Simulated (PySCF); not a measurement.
# C4H10B− (SMILES [BH3-]C/C=C\C): levels of theory compared

Wanted: a comparison of 6 runs (HF/3-21G, HF/def2-SVP, B3LYP/6-31G*, PBE0/def2-SVP, BLYP/def2-SVPD, MP2/pcseg-1) of C4H10B−. 

The results are computed with PySCF 2.14.0.

### 1 The molecule

C4H10B−: 15 atoms, total charge -1, spin state singlet. As SMILES, `[BH3-]C/C=C\C`. The shape is that of a GFN2-xTB optimisation. This is one conformer, not always the lowest.

Bond lengths: B1–C2 1.689 Å, C2–C3 1.462 Å, C3–C4 1.335 Å, C4–C5 1.503 Å, B1–H6 1.219 Å, B1–H7 1.220 Å, B1–H8 1.222 Å, C2–H9 1.092 Å, C2–H10 1.094 Å, C3–H11 1.088 Å, C4–H12 1.087 Å, C5–H13 1.096 Å, C5–H14 1.089 Å, C5–H15 1.092 Å. Some angles: B1–C2–C3 111.0°, C2–C3–C4 127.5°, C3–C4–C5 123.9°, B1–C2–H9 109.0°, B1–C2–H10 107.3°, C3–C2–H9 111.4°, C3–C2–H10 109.9°, C2–B1–H6 110.2°, C2–B1–H7 110.0°, C2–B1–H8 107.8°.

### 2 Energy and forces at HF/3-21G (run 1)

job.py

```python
# [BH3-]C/C=C\C
import pyscf.grad
from pyscf import gto, scf

system = gto.M(
    atom='''
B     -0.438070     1.021700     1.723760
C      0.771960     0.652260     0.605230
C      0.725720    -0.760060     0.228690
C      0.142190    -1.296030    -0.845240
C     -0.546950    -0.494560    -1.913860
H     -1.537180     0.808260     1.241260
H     -0.293650     0.351220     2.732190
H     -0.337160     2.207090     2.004170
H      0.660670     1.300470    -0.266380
H      1.732010     0.881310     1.077980
H      1.164460    -1.445480     0.951030
H      0.126050    -2.374270    -0.979330
H      0.175330     0.029820    -2.550060
H     -1.190480     0.254900    -1.455040
H     -1.154910    -1.136650    -2.554400
''',
    charge=-1,
    max_memory=1860,
    verbose=3,
    basis='3-21g',
)

calc0 = scf.RHF(system)
calc0.conv_tol = 1e-10
calc0.kernel()
if not calc0.converged:
    calc0 = calc0.newton().run(calc0.mo_coeff, calc0.mo_occ)

e_final = calc0.e_tot
print(f'total energy: {e_final:.8f} hartree')
grad = calc0.Gradients().kernel()
calc0.analyze()
```

The run is started by

```sh
$ OMP_NUM_THREADS=1 python job.py
```

The program printed:

```text
converged SCF energy = -180.916545128105
[... 10 lines left out ...]
MO #1   energy= -11.0110588922918  occ= 2
[... 7 lines left out ...]
MO #9   energy= -0.547324104546058 occ= 2
[... 7 lines left out ...]
MO #17  energy= -0.24068379623911  occ= 2
[... 7 lines left out ...]
MO #25  energy= 0.503924485679319  occ= 0
[... 7 lines left out ...]
MO #33  energy= 0.679228109102033  occ= 0
[... 7 lines left out ...]
MO #41  energy= 1.13303030305381   occ= 0
[... 7 lines left out ...]
MO #49  energy= 1.40604120476592   occ= 0
[... 7 lines left out ...]
MO #57  energy= 1.66380938414799   occ= 0
[... 7 lines left out ...]
MO #65  energy= 2.56142775845751   occ= 0
[... 17 lines left out ...]
WARN: System has nonzero charge -1; the dipole moment is origin-dependent.
Location of origin: [0. 0. 0.]

Dipole moment(X, Y, Z, Debye):  1.70620, -3.24924, -6.00080
```

It took 6.3 s on 1 thread of Intel Xeon at 2.70GHz, shared host; peak memory 0.14 GiB.

### 3 Energy and gradient at HF/def2-SVP (run 2)

job.py

```python
import pyscf.grad
from pyscf import gto

molecule = gto.Mole()
molecule.atom = '''
B       -0.438070       1.021700       1.723760
C        0.771960       0.652260       0.605230
C        0.725720      -0.760060       0.228690
C        0.142190      -1.296030      -0.845240
C       -0.546950      -0.494560      -1.913860
H       -1.537180       0.808260       1.241260
H       -0.293650       0.351220       2.732190
H       -0.337160       2.207090       2.004170
H        0.660670       1.300470      -0.266380
H        1.732010       0.881310       1.077980
H        1.164460      -1.445480       0.951030
H        0.126050      -2.374270      -0.979330
H        0.175330       0.029820      -2.550060
H       -1.190480       0.254900      -1.455040
H       -1.154910      -1.136650      -2.554400
'''
molecule.verbose = 4
molecule.charge = -1
molecule.basis = 'def2-svp'
molecule.max_memory = 1860
molecule.build()

hf = molecule.RHF()
hf.conv_tol = 1e-10
hf.kernel()
if not hf.converged:
    hf = hf.newton().run(hf.mo_coeff, hf.mo_occ)

energy = hf.e_tot
print(f'total energy: {energy:.8f} hartree')
grad = hf.Gradients().kernel()
hf.analyze()
```

The run is started by

```sh
$ OMP_NUM_THREADS=1 python job.py
```

The program printed:

```text
PySCF version 2.14.0

[... 92 lines left out ...]
DFT Exchange-Correlation Energy =      -28.370929261791559
[... 16 lines left out ...]
MO #15  energy= -0.339714963704898 occ= 2
[... 14 lines left out ...]
MO #30  energy= 0.494834093617182  occ= 0
[... 14 lines left out ...]
MO #45  energy= 0.977307299654196  occ= 0
[... 14 lines left out ...]
MO #60  energy= 1.23740452695688   occ= 0
[... 14 lines left out ...]
MO #75  energy= 1.96614415559541   occ= 0
[... 14 lines left out ...]
MO #90  energy= 2.37167665995185   occ= 0
[... 14 lines left out ...]
MO #105 energy= 2.97515732405018   occ= 0
[... 14 lines left out ...]
MO #120 energy= 3.88077003397041   occ= 0
[... 139 lines left out ...]
WARN: System has nonzero charge -1; the dipole moment is origin-dependent.
Location of origin: [0. 0. 0.]

Dipole moment(X, Y, Z, Debye):  1.68978, -3.21597, -6.01629
```

Run time: 18 s. Hardware: 1 thread of Intel Xeon at 2.70GHz, shared host; peak memory 0.32 GiB.

Runs 3 to 5 aren't shown in full; the table further down has their settings and results.

### 4 Energy and forces at MP2/pcseg-1 (run 6)

input.xyz

```xyz
15

B     -0.438070     1.021700     1.723760
C      0.771960     0.652260     0.605230
C      0.725720    -0.760060     0.228690
C      0.142190    -1.296030    -0.845240
C     -0.546950    -0.494560    -1.913860
H     -1.537180     0.808260     1.241260
H     -0.293650     0.351220     2.732190
H     -0.337160     2.207090     2.004170
H      0.660670     1.300470    -0.266380
H      1.732010     0.881310     1.077980
H      1.164460    -1.445480     0.951030
H      0.126050    -2.374270    -0.979330
H      0.175330     0.029820    -2.550060
H     -1.190480     0.254900    -1.455040
H     -1.154910    -1.136650    -2.554400
```

calc.py

```python
# [BH3-]C/C=C\C
from pyscf import gto, mp

mol = gto.M(
    atom='input.xyz',
    max_memory=1860,
    verbose=3,
    basis='pcseg-1',
    charge=-1,
)

hf = mol.RHF()
hf.conv_tol = 1e-10
hf.kernel()
if not hf.converged:
    hf = hf.newton().run(hf.mo_coeff, hf.mo_occ)

pt = mp.MP2(hf, frozen=5).run()
energy = pt.e_tot
print('E(%s) = %.9f' % ('MP2', energy))
grad = pt.nuc_grad_method().kernel()
hf.analyze()
```

The run is started by

```sh
$ OMP_NUM_THREADS=1 python calc.py
```

The program printed:

```text
converged SCF energy = -181.88908263957
[... 19 lines left out ...]
MO #8   energy= -0.718127349027023 occ= 2
[... 13 lines left out ...]
MO #22  energy= 0.321049469128746  occ= 0
[... 13 lines left out ...]
MO #36  energy= 0.637805513100012  occ= 0
[... 13 lines left out ...]
MO #50  energy= 1.0329365584549    occ= 0
[... 13 lines left out ...]
MO #64  energy= 1.52524312899927   occ= 0
[... 13 lines left out ...]
MO #78  energy= 2.24723253781489   occ= 0
[... 13 lines left out ...]
MO #92  energy= 2.65950894853787   occ= 0
[... 13 lines left out ...]
MO #106 energy= 3.20277683867457   occ= 0
[... 13 lines left out ...]
MO #120 energy= 4.0546561808339    occ= 0
[... 17 lines left out ...]
WARN: System has nonzero charge -1; the dipole moment is origin-dependent.
Location of origin: [0. 0. 0.]

Dipole moment(X, Y, Z, Debye):  1.67271, -3.21633, -6.05597
```

Wall time 52 s (1 thread of Intel Xeon at 2.70GHz, shared host); peak memory 1 GiB.

### 5 The series

```tsv
run	level	Cartesian functions	integration grid	energy (Eh)	HOMO energy (eV)	LUMO energy (eV)	HOMO–LUMO gap (eV)	wall time
1	HF/3-21G	no	–	-180.916545	-3.66	9.83	13.49	6.3 s
2	HF/def2-SVP	no	–	-181.804178	-3.90	8.73	12.63	18 s
3	B3LYP/6-31G* (Cartesian functions)	yes	5	-183.284312	-0.75	5.66	6.41	58 s
4	PBE0/def2-SVP	no	5	-182.914230	-1.32	5.45	6.77	68 s
5	BLYP/def2-SVPD	no	5	-183.041614	-0.41	3.58	3.99	2.1 min
6	MP2/pcseg-1	no	–	-182.566978	-3.99	8.13	12.12	52 s
```

### 6 Summary of results

| quantity | value |
| --- | --- |
| run 6: total energy | -182.56698 Eh |
| run 6: HOMO energy (Hartree–Fock orbitals) | -3.99 eV |
| run 6: LUMO energy (Hartree–Fock orbitals) | 8.13 eV |
| run 6: HOMO–LUMO gap (to an unbound level, set by the basis) | 12.12 eV |
| run 6: correlation energy (5 core orbitals frozen) | -677.9 mEh |
| run 6: largest force on an atom | 0.904 eV/Å |

Over runs 1, 2, 3, 4, 5 the HOMO–LUMO gap runs from 3.99 eV (BLYP/def2-SVPD) to 13.49 eV (HF/3-21G). The two ends differ in method and basis. The empty levels of an anion lie above zero and hang on the basis. Totals of different functionals can't be ranked against each other. All runs together took 5.4 min, the longest 2.1 min.
